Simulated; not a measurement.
# LaTe: the cost of one run

Computed with an electronic-structure code (DFT PBE, scalar-relativistic, plane waves, PAW, unless a step's input says otherwise).

### Step 1. The system as given

The structure is cubic, space group Fm-3m (No. 225). Conventional cell: a = 6.316 Å, b = 6.316 Å, c = 6.316 Å, α = 90.00°, β = 90.00°, γ = 90.00°. La (site symmetry m-3m) is surrounded by 6 Te at 3.16 Å. Around Te (site symmetry m-3m) lie 6 La at 3.16 Å.

As a file:

```
CELL_PARAMETERS angstrom
0.00000 3.15818 3.15818
3.15818 0.00000 3.15818
3.15818 3.15818 0.00000
ATOMIC_POSITIONS crystal
La 0.00000 0.00000 0.00000
Te 0.50000 0.50000 0.50000
```

### Step 2. Relaxing cell and atoms: LaTe, no spin, 6 GPa

input.yaml

```yaml
crystal:
  lattice:
    - [0.0, 3.1581797988, 3.1581797988]
    - [3.1581797988, 0.0, 3.1581797988]
    - [3.1581797988, 3.1581797988, 0.0]
  atoms:
    - { symbol: La, position: [0.0, 0.0, 0.0] }
    - { symbol: Te, position: [0.5, 0.5, 0.5] }
scf:
  occupations: { method: fermi_dirac, width: 0.1 }
output:
  forces: true
  stress: true
  eigenvalues: true
  write_density: true
  write_potential: true
  elf: true
  volumetric_format: npy
hamiltonian:
  xc: pbe
relax:
  f_tol: 0.005
  max_steps: 60
  cell: { stress_tol: 0.01, p_target: 6.0 }
kpoints:
  mp_grid: { grid: [12, 12, 12] }
```

Started as:

```
> dft run input.yaml --threads 4 --pin off --max-ram 8192MiB --backend cpu --events-out ev --progress --plain --runs-dir out
```

Q: Estimate wall time and peak memory on 4 threads of Intel Xeon Platinum 8488C (Sapphire Rapids), shared host.

About 8.8 s, with a peak of 0.52 GiB.
